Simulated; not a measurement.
# Cu5Sb2Se8: the cost of one run

Method: DFT PBE, plane waves, PAW, scalar-relativistic, no spin polarisation.

## 1. The starting structure

The cell holds 15 atoms (Cu5Sb2Se8): a = 5.778 Å, b = 5.778 Å, c = 11.483 Å, α = 90.00°, β = 90.00°, γ = 90.00°.

Coordinates:

```xyz
15
Lattice="5.7777 0.0000 0.0000 0.0000 5.7777 0.0000 0.0000 0.0000 11.4828" Properties=species:S:1:pos:R:3 pbc="T T T"
Cu    0.0000    0.0000    5.7414
Cu    0.0000    2.8888    2.8707
Sb    0.0000    0.0000    0.0000
Se    1.5353    1.5353    9.9480
Se    1.3535    1.3535    4.2066
Se    1.3535    4.4242    7.2762
Se    4.4242    1.3535    7.2762
Cu    0.0000    2.8888    8.6121
Cu    2.8888    2.8888    0.0000
Cu    2.8888    0.0000    8.6121
Sb    2.8888    2.8888    5.7414
Se    4.4242    4.4242    4.2066
Se    4.2424    4.2424    9.9480
Se    4.2424    1.5353    1.5348
Se    1.5353    4.2424    1.5348
```

## 2. Run 1

200 steps of 3 fs under a Langevin thermostat at 700 K.

Contents of input.yaml:

```yaml
accuracy: low
crystal:
  lattice:
    - [5.777692, 0.0, 0.0]
    - [0.0, 5.777692, 0.0]
    - [0.0, 0.0, 11.482802]
  atoms:
    - { symbol: Cu, position: [0.0, 0.0, 0.5] }
    - { symbol: Cu, position: [0.0, 0.5, 0.25] }
    - { symbol: Sb, position: [0.0, 0.0, 0.0] }
    - { symbol: Se, position: [0.2657305, 0.2657305, 0.8663422] }
    - { symbol: Se, position: [0.2342695, 0.2342695, 0.3663422] }
    - { symbol: Se, position: [0.2342695, 0.7657305, 0.6336578] }
    - { symbol: Se, position: [0.7657305, 0.2342695, 0.6336578] }
    - { symbol: Cu, position: [0.0, 0.5, 0.75] }
    - { symbol: Cu, position: [0.5, 0.5, 0.0] }
    - { symbol: Cu, position: [0.5, 0.0, 0.75] }
    - { symbol: Sb, position: [0.5, 0.5, 0.5] }
    - { symbol: Se, position: [0.7657305, 0.7657305, 0.3663422] }
    - { symbol: Se, position: [0.7342695, 0.7342695, 0.8663422] }
    - { symbol: Se, position: [0.7342695, 0.2657305, 0.1336578] }
    - { symbol: Se, position: [0.2657305, 0.7342695, 0.1336578] }
total_charge: -1
basis:
  ecutwfc: 420.0
kpoints:
  mp_grid: { grid: [2, 2, 1] }
hamiltonian:
  xc: pbe
scf:
  occupations: { method: fermi_dirac, width: 0.05 }
  lower_state_search: "off"
  convergence: { dr2_threshold: 0.001 }
md:
  timestep: 3
  n_steps: 200
  ensemble: nvt_langevin
  temperature: 700.0
  initial_velocities: maxwell_boltzmann
  seed: 164256
  friction: 0.005
```

On the command line:

```console
$ dft run input.yaml --threads 2 --pin off --max-ram 5120MiB --backend cpu --events-out ev --progress --plain --runs-dir out
```

Q: Estimate wall time and peak memory on 2 threads of Intel Xeon Platinum 8488C (Sapphire Rapids), shared host.

About 8.8 min, with a peak of 1.2 GiB.
